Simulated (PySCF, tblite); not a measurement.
**C₃H₆BN: geometry, infrared bands, NMR shifts and spin-spin couplings**

What infrared bands, NMR shifts and spin-spin couplings should C₃H₆BN (`C[B@@H-]1CC#[N+]1`) show?

The runs use tblite 0.8.0 and PySCF 2.14.0, with density-fitted response routines of our own; the level of theory stands in each step. All values are computed, except where a source is named. Atoms are numbered from 0 throughout.

### 1 The molecule as given

11 atoms, charge 0, multiplicity 1; geometry from: force field or distance geometry start.

Bonds of the start (Å): C0–B1 1.60, B1–C2 1.64, C2–C3 1.42, C3–N4 1.13, N4–B1 1.53, C0–H5 1.11, C0–H6 1.11, C0–H7 1.12, B1–H8 1.20, C2–H9 1.10, C2–H10 1.12.

### 2 Optimising the geometry with GFN2-xTB

Job settings and geometry (Å):

```
{"job": {"kind": "relax", "xc": "GFN2-xTB", "basis": "xTB"}, "charge": 0, "multiplicity": 1}
C     -2.903800     1.193400    -1.002300
B     -1.570500     0.369100    -0.693100
C     -1.743900    -0.766600     0.483700
C     -0.852600     0.269800     0.886200
N     -0.608100     1.146700     0.210800
H     -2.684600     2.018500    -1.711100
H     -3.661800     0.524800    -1.467400
H     -3.328000     1.631100    -0.064300
H     -1.025000    -0.052900    -1.673000
H     -1.249900    -1.732000     0.291000
H     -2.719100    -0.741300     1.030800
```

Run with:

```console
$ OMP_NUM_THREADS=1 python probes_run.py task.json out
```

This one command runs all jobs of the session in turn.

What it wrote:

```text
step      E/eV     max force
  0    -367.79593    9.437
  1    -367.49672    9.867
  2    -368.34051    4.276
  3    -368.44406    6.243
  4    -368.60696    1.188
  5    -368.66698    0.798
  6    -368.75158    1.461
  7    -368.79305    1.152
  8    -368.86836    0.806
  9    -368.92712    0.844
 10    -368.98220    1.651
 11    -369.06432    0.828
 12    -369.14912    2.561
 13    -369.22023    0.737
 14    -369.26483    1.543
 15    -369.30807    1.603
 16    -369.34607    0.939
 17    -369.38807    0.999
 18    -369.42319    0.736
 19    -369.44529    1.025
 20    -369.46606    0.397
 21    -369.48161    0.252
 22    -369.49302    0.240
 23    -369.50448    0.258
 24    -369.51556    0.342
 25    -369.53090    0.380
 26    -369.54831    0.366
 27    -369.56254    0.330
 28    -369.56993    0.295
 29    -369.57565    0.550
 30    -369.58065    0.386
 31    -369.58450    0.191
 32    -369.58580    0.119
 33    -369.58697    0.077
 34    -369.58765    0.074
 35    -369.58820    0.057
 36    -369.58860    0.050
 37    -369.58894    0.058
 38    -369.58921    0.054
 39    -369.58945    0.049
 40    -369.58967    0.035
 41    -369.58982    0.031
 42    -369.58990    0.028
 43    -369.58996    0.030
 44    -369.59005    0.037
 45    -369.59014    0.033
 46    -369.59023    0.023
 47    -369.59027    0.021
 48    -369.59031    0.020
 49    -369.59035    0.020
 50    -369.59038    0.022
 51    -369.59041    0.018
 52    -369.59043    0.013
 53    -369.59044    0.009
```

Relaxation path: (not every step is listed) (the energy doesn't fall at every step)

```csv
step,energy from step 0 (eV),largest force (eV/Å)
0,0.0000,9.4372
1,0.2992,9.8667
2,-0.5446,4.2757
3,-0.6481,6.2426
4,-0.8110,1.1883
5,-0.8711,0.7980
6,-0.9556,1.4606
7,-0.9971,1.1517
8,-1.0724,0.8058
12,-1.3532,2.5607
16,-1.5501,0.9391
20,-1.6701,0.3967
24,-1.7196,0.3416
28,-1.7740,0.2954
32,-1.7899,0.1194
36,-1.7927,0.0502
40,-1.7937,0.0348
44,-1.7941,0.0369
48,-1.7944,0.0203
49,-1.7944,0.0198
50,-1.7944,0.0221
51,-1.7945,0.0177
52,-1.7945,0.0129
53,-1.7945,0.0087
```

Close pairs (by a distance rule), those that changed most:

```
  bond  before (Å)  after (Å)  change (Å)
 B1–N4       1.532      3.407      +1.875
 B1–C3       1.738      2.440      +0.703
 B1–C2       1.645      1.591      -0.053
 C0–B1       1.598      1.565      -0.033
 C0–H7       1.119      1.088      -0.031
 B1–H8       1.198      1.171      -0.027
C2–H10       1.118      1.093      -0.025
 C0–H6       1.113      1.092      -0.021
```

The next job starts from the end point, and lists it.

### 3 Harmonic vibrations with GFN2-xTB

Job settings and geometry (Å):

```
{"job": {"kind": "ir", "xc": "GFN2-xTB", "basis": "xTB"}, "charge": 0, "multiplicity": 1}
C     -3.087022     1.135845    -1.171463
B     -1.968887     0.048398    -1.048583
C     -1.586487    -0.545700     0.377357
C     -0.663804     0.373800     0.987676
N      0.068101     1.109852     1.468180
H     -2.791872     1.948815    -1.833170
H     -3.968675     0.692830    -1.638606
H     -3.407178     1.566911    -0.225500
H     -1.397786    -0.329177    -1.998922
H     -1.094337    -1.519634     0.330034
H     -2.449307    -0.621335     1.044285
```

What it wrote:

```text
mode    cm-1     km/mol
  1      14.5      2.94
  2      34.9      1.98
  3     147.5      5.15
  4     314.4      2.28
  5     380.0      5.90
  6     450.7      2.42
  7     594.8      5.62
  8     785.5     17.80
  9     790.8      5.32
 10     817.7    113.80
 11     946.8     35.79
 12    1007.6     27.46
 13    1024.8     27.65
 14    1084.0     12.64
 15    1175.0    197.57
 16    1181.0    135.65
 17    1380.9     47.97
 18    1425.3      3.56
 19    1468.4      2.88
 20    1486.8      2.91
 21    2402.5    283.60
 22    2641.8    121.79
 23    2962.7     14.14
 24    2975.3     13.69
 25    2984.8     15.73
 26    3022.4     16.39
 27    3035.6     27.82
```

The strongest bands and the atoms that carry them (share of the mass-weighted mode):

```csv
cm⁻¹,km/mol,atoms
818,113.8,"H8 24 %, B1 24 %, H6 22 %, C0 12 %"
947,35.8,"H8 31 %, C2 27 %, B1 14 %, H10 10 %"
1175,197.6,"B1 52 %, H8 23 %"
1181,135.7,"C2 37 %, H9 35 %, H10 21 %"
1381,48.0,"H6 33 %, H5 31 %, H7 19 %, C0 17 %"
2402,283.6,"C3 60 %, N4 39 %"
2642,121.8,H8 92 %
3036,27.8,H7 92 %
```

The optimised geometry no longer has the bonds of the starting formula, so what follows describes that rearranged structure.

### 4 Nuclear shieldings: PBE0/pcSseg-1

Settings changed since step 3:

```diff
@@ -1,2 +1,2 @@
-{"job": {"kind": "ir", "xc": "GFN2-xTB", "basis": "xTB"}, "charge": 0, "multiplicity": 1}
+{"job": {"kind": "nmr", "xc": "PBE0", "basis": "pcSseg-1"}, "charge": 0, "multiplicity": 1}
 C     -3.087022     1.135845    -1.171463
```

Method: GIAO PBE0/pcSseg-1 NMR shielding, non-relativistic, gas phase.

What it wrote:

```text
coarse grid: 9128 points
cycle   1  E = -197.1485695029  dE =  4.372e-01  |g| = 4.942e-01  |ddm| = 2.857e+00
cycle   2  E = -197.0239809492  dE =  1.246e-01  |g| = 9.092e-01  |ddm| = 1.124e+00
cycle   3  E = -197.2046458904  dE = -1.807e-01  |g| = 1.660e-01  |ddm| = 7.440e-01
cycle   4  E = -197.2109001839  dE = -6.254e-03  |g| = 3.099e-02  |ddm| = 1.222e-01
cycle   5  E = -197.2111151421  dE = -2.150e-04  |g| = 6.609e-03  |ddm| = 3.048e-02
cycle   6  E = -197.2111263890  dE = -1.125e-05  |g| = 1.105e-03  |ddm| = 6.760e-03
cycle   7  E = -197.2111266736  dE = -2.846e-07  |g| = 2.886e-04  |ddm| = 1.163e-03
final grid: 88056 points
cycle   8  E = -197.2377704912  dE = -2.414e-05  |g| = 6.357e-03  |ddm| = 1.967e-02
cycle   9  E = -197.2377701076  dE =  3.836e-07  |g| = 6.573e-03  |ddm| = 1.019e-02
cycle  10  E = -197.2377809029  dE = -1.080e-05  |g| = 6.396e-04  |ddm| = 4.841e-03
cycle  11  E = -197.2377809729  dE = -6.999e-08  |g| = 3.157e-04  |ddm| = 6.466e-04
cycle  12  E = -197.2377809930  dE = -2.013e-08  |g| = 7.086e-05  |ddm| = 2.224e-04
cycle  13  E = -197.2377809942  dE = -1.197e-09  |g| = 9.344e-06  |ddm| = 5.434e-05
cycle  14  E = -197.2377809942  dE = -2.092e-11  |g| = 2.396e-06  |ddm| = 1.009e-05
converged SCF energy = -197.2377809942

GIAO shielding tensors (ppm)
atom      isotropic    diamagn.    paramagn.     s11        s22        s33       span
  0 C      169.469     250.847     -81.378    141.253    180.021    187.133     45.880
  1 B       15.057     189.444    -174.387    -63.168    -15.771    124.108    187.276
  2 C      172.533     254.269     -81.735    152.090    175.970    189.540     37.449
  3 C       70.026     263.555    -193.529    -45.447    -35.091    290.617    336.064
  4 N      -33.996     342.233    -376.230   -208.743   -204.376    311.130    519.873
  5 H       30.095      28.680       1.414     26.837     27.800     35.646      8.809
  6 H       30.836      25.854       4.982     26.722     28.820     36.966     10.244
  7 H       30.305      29.675       0.630     27.061     29.995     33.859      6.798
  8 H       24.031      29.966      -5.935     18.863     26.481     26.749      7.887
  9 H       28.977      31.424      -2.447     25.289     26.696     34.945      9.656
 10 H       29.323      28.660       0.663     26.338     27.169     34.461      8.122
```

It took 8.5 s on 1 thread of Arm Neoverse V2, shared host; peak memory 0.51 GiB.

Shifts follow as δ = σ(reference) − σ, with reference shieldings (ppm) from runs at the same level and on the same kind of geometry: 1H TMS 31.72, 13C TMS 186.9, 15N NH3 267.7, 11B BF3·OEt2 100.1. The references are single molecules in the gas phase, so shifts against H2O, NH3, PH3, H3PO4 or CFCl3 are not on the usual liquid scales and can be off by tens of ppm. Each atom is listed at this fixed geometry, with no averaging over motion; a spectrum would average atoms that exchange fast.

```
atoms  σ (ppm)  δ (ppm)
   C3     70.0    116.9
   C0    169.5     17.5
   C2    172.5     14.4
   H8    24.03     7.69
   H9    28.98     2.74
  H10    29.32     2.39
   H5    30.09     1.62
   H7    30.30     1.41
   H6    30.84     0.88
   B1     15.1     85.0
   N4    -34.0    301.7
```

Charges from the same density, by scheme (e):

```
atoms  Mulliken    IAO  Hirshfeld  ESP fit
   C0     -0.51  -0.58      -0.19    -0.67
   B1      0.33   0.25       0.21     0.67
   C2     -0.38  -0.45      -0.11    -0.61
   C3      0.00   0.15       0.09     0.45
   N4     -0.25  -0.26      -0.24    -0.50
```

Mayer bond orders: C0–B1 1.08, B1–C2 0.91, C2–C3 1.03, C3–N4 3.04, N4–B1 0.03.


### 5 Indirect couplings: B3LYP/pcJ-1

Settings changed since step 4:

```diff
@@ -1,2 +1,2 @@
-{"job": {"kind": "nmr", "xc": "PBE0", "basis": "pcSseg-1"}, "charge": 0, "multiplicity": 1}
+{"job": {"kind": "j", "xc": "B3LYP", "basis": "pcJ-1"}, "charge": 0, "multiplicity": 1}
 C     -3.087022     1.135845    -1.171463
```

With the program's defaults for keys left out, this is: B3LYP/pcJ-1 indirect spin-spin coupling, non-relativistic, gas phase.

What it wrote:

```text
coarse grid: 9128 points
cycle   1  E = -197.4174573578  dE =  3.853e-01  |g| = 5.527e-01  |ddm| = 2.687e+00
cycle   2  E = -197.2547329791  dE =  1.627e-01  |g| = 1.025e+00  |ddm| = 1.238e+00
cycle   3  E = -197.4811955588  dE = -2.265e-01  |g| = 2.246e-01  |ddm| = 8.533e-01
cycle   4  E = -197.4922337000  dE = -1.104e-02  |g| = 4.306e-02  |ddm| = 1.584e-01
cycle   5  E = -197.4926396237  dE = -4.059e-04  |g| = 9.297e-03  |ddm| = 3.861e-02
cycle   6  E = -197.4926608754  dE = -2.125e-05  |g| = 1.566e-03  |ddm| = 9.100e-03
cycle   7  E = -197.4926614290  dE = -5.536e-07  |g| = 4.430e-04  |ddm| = 1.530e-03
final grid: 88056 points
cycle   8  E = -197.5301014440  dE = -7.675e-05  |g| = 5.802e-03  |ddm| = 1.438e-02
cycle   9  E = -197.5300986177  dE =  2.826e-06  |g| = 6.626e-03  |ddm| = 8.185e-03
cycle  10  E = -197.5301087693  dE = -1.015e-05  |g| = 1.457e-03  |ddm| = 4.587e-03
cycle  11  E = -197.5301090333  dE = -2.640e-07  |g| = 9.516e-04  |ddm| = 1.497e-03
cycle  12  E = -197.5301092165  dE = -1.832e-07  |g| = 8.832e-05  |ddm| = 5.604e-04
cycle  13  E = -197.5301092185  dE = -1.970e-09  |g| = 1.177e-05  |ddm| = 8.231e-05
cycle  14  E = -197.5301092185  dE = -2.780e-11  |g| = 3.996e-06  |ddm| = 1.032e-05
converged SCF energy = -197.5301092185

Indirect spin-spin couplings (Hz)
  i      j    bonds     total        FC       PSO       DSO        SD
  0 C    1 B    1     51.729    53.912    -2.607     0.150     0.274
  0 C    2 C    2      3.148     3.399    -0.253     0.002         -
  0 C    3 C    3     -0.046    -0.065     0.006     0.014         -
  0 C    4 N    2      0.027     0.030    -0.013     0.016    -0.006
  0 C    5 H    1    124.557   122.338     1.726     0.494         -
  0 C    6 H    1    116.401   113.906     1.987     0.509         -
  0 C    7 H    1    129.144   127.048     1.577     0.519         -
  0 C    8 H    2      8.071     8.484    -0.188    -0.225         -
  0 C    9 H    3      6.668     6.734     0.290    -0.357         -
  0 C   10 H    3      3.614     3.695    -0.104     0.023         -
  1 B    2 C    1     43.895    44.912    -1.677     0.197     0.463
  1 B    3 C    2     -3.767    -3.787     0.075     0.060    -0.116
  1 B    4 N    1     -0.937    -0.596    -0.146     0.036    -0.231
  1 B    5 H    2     -4.479    -4.135    -0.103    -0.344     0.102
  1 B    6 H    2     -2.711    -2.851     0.163    -0.291     0.267
  1 B    7 H    2     -6.121    -5.518    -0.256    -0.384     0.038
  1 B    8 H    1    139.153   139.848    -1.885     0.585     0.604
  1 B    9 H    2     -6.587    -6.212    -0.117    -0.317     0.059
  1 B   10 H    2     -6.070    -5.822    -0.046    -0.286     0.084
  2 C    3 C    1     56.475    58.130    -1.878     0.223         -
  2 C    4 N    2      3.415     2.980     0.510     0.076    -0.152
  2 C    5 H    3      6.091     6.144     0.237    -0.290         -
  2 C    6 H    3     -0.184    -0.131     0.133    -0.186         -
  2 C    7 H    3      5.803     5.848    -0.123     0.078         -
  2 C    8 H    2      9.564     9.819    -0.132    -0.123         -
  2 C    9 H    1    135.150   133.198     1.222     0.730         -
  2 C   10 H    1    133.336   131.329     1.246     0.760         -
  3 C    4 N    1    -21.118   -14.772    -0.076    -0.001    -6.269
  3 C    5 H    4      1.461     1.455     0.067    -0.061         -
  3 C    6 H    4      2.286     2.272     0.233    -0.220         -
  3 C    7 H    4     -0.187    -0.238    -0.117     0.168         -
  3 C    8 H    3      0.060     0.004     0.121    -0.066         -
  3 C    9 H    2    -13.251   -13.224     0.038    -0.064         -
  3 C   10 H    2    -14.569   -14.536     0.009    -0.042         -
  4 N    5 H    3     -0.091    -0.113    -0.010     0.052    -0.020
  4 N    6 H    3     -0.012    -0.019    -0.114     0.118     0.002
  4 N    7 H    3      0.023    -0.019     0.032     0.028    -0.018
  4 N    8 H    2     -0.063    -0.035    -0.112     0.104    -0.020
  4 N    9 H    3     -1.598    -1.540    -0.329     0.221     0.050
  4 N   10 H    3     -1.670    -1.610    -0.325     0.217     0.047
  5 H    6 H    2    -21.703   -21.845     2.805    -2.664         -
  5 H    7 H    2    -11.312   -11.424     2.966    -2.854         -
  5 H    8 H    3      2.740     2.857     0.404    -0.521         -
  5 H    9 H    4     -1.275    -1.183     1.427    -1.519         -
  5 H   10 H    4      1.411     1.496     1.301    -1.386         -
  6 H    7 H    2    -16.730   -16.869     2.895    -2.756         -
  6 H    8 H    3     -0.800    -0.711     0.830    -0.919         -
  6 H    9 H    4      1.652     1.738     1.054    -1.140         -
  7 H    8 H    3     10.823    11.061     2.010    -2.248         -
  8 H    9 H    3      6.479     6.550     0.126    -0.196         -
  8 H   10 H    3      6.002     6.143     1.878    -2.019         -
  9 H   10 H    2    -13.963   -14.099     2.674    -2.538         -
```

Wall time 26 s (1 thread of Arm Neoverse V2, shared host); peak memory 0.78 GiB.

A choice of the couplings up to four bonds, sorted by the number of bonds; isotopes 11B, 13C, 1H, 15N:

```csv
pair,bonds,J (Hz),Fermi contact (Hz),dihedral (°)
B1–H8,1,139.2,139.8,–
C2–H9,1,135.2,133.2,–
C2–H10,1,133.3,131.3,–
C0–H7,1,129.1,127.0,–
C0–H5,1,124.6,122.3,–
C0–H6,1,116.4,113.9,–
C2–C3,1,56.5,58.1,–
C0–B1,1,51.7,53.9,–
B1–C2,1,43.9,44.9,–
H5–H6,2,-21.7,-21.8,–
H6–H7,2,-16.7,-16.9,–
C3–H10,2,-14.6,-14.5,–
H9–H10,2,-14.0,-14.1,–
C3–H9,2,-13.3,-13.2,–
H5–H7,2,-11.3,-11.4,–
C2–H8,2,9.6,9.8,–
C0–H8,2,8.1,8.5,–
B1–H9,2,-6.6,-6.2,–
H7–H8,3,10.8,11.1,-168
C0–H9,3,6.7,6.7,158
H8–H9,3,6.5,6.5,-22
C2–H5,3,6.1,6.1,135
H8–H10,3,6.0,6.1,-146
C2–H7,3,5.8,5.8,12
C0–H10,3,3.6,3.7,34
H5–H8,3,2.7,2.9,-44
N4–H10,3,-1.7,-1.6,–
C3–H6,4,2.3,2.3,–
H6–H9,4,1.7,1.7,–
C3–H5,4,1.5,1.5,–
H5–H10,4,1.4,1.5,–
H5–H9,4,-1.3,-1.2,–
```

The spin-dipole term was solved for some atoms only; pairs without it lack that part.

Quadrupole couplings from the field gradients of the same density:

| atom | isotope | eQq/h (MHz) | η |
| --- | --- | --- | --- |
| B1 | 11B | 5.783 | 0.14 |
| N4 | 14N | -4.560 | 0.03 |

### 6 Outcome

```
                                   quantity                                   value
  strongest single infrared mode (GFN2-xTB)                   2402 cm⁻¹, 284 km/mol
               zero-point energy (GFN2-xTB)                           52.2 kcal/mol
     13C shifts against TMS (PBE0/pcSseg-1)                   116.9, 17.5, 14.4 ppm
      1H shifts against TMS (PBE0/pcSseg-1)  7.69, 2.74, 2.39, 1.62, 1.41, 0.88 ppm
11B shifts against BF3·OEt2 (PBE0/pcSseg-1)                                85.0 ppm
     15N shifts against NH3 (PBE0/pcSseg-1)                               301.7 ppm
largest coupling of the table (B3LYP/pcJ-1)                 1J(B,H) B1–H8, 139.2 Hz
```

**Reading.** Over 53 steps the energy fell by 1.795 eV; of the close pairs, B1–N4 changed most, 1.532 to 3.407 Å. All 27 modes are real, so the xTB geometry is a minimum. The strongest single mode, at 2402 cm⁻¹, moves mainly C3 and N4. Unscaled tight-binding wavenumbers are off by several per cent, some by more. Its intensities can rank the bands wrongly. The structure rearranged or came apart on optimisation; the results belong to the end geometry, not to the formula as drawn. Shifts at one fixed geometry are not the observed spectrum, which averages over the motion. At PBE0/pcSseg-1: The widest tensor belongs to N4: span 520 ppm, with a paramagnetic part of -376 ppm. In the run at B3LYP/pcJ-1, the largest coupling of the table is B1–H8, 139.2 Hz, of which the Fermi-contact term gives 139.8 Hz.
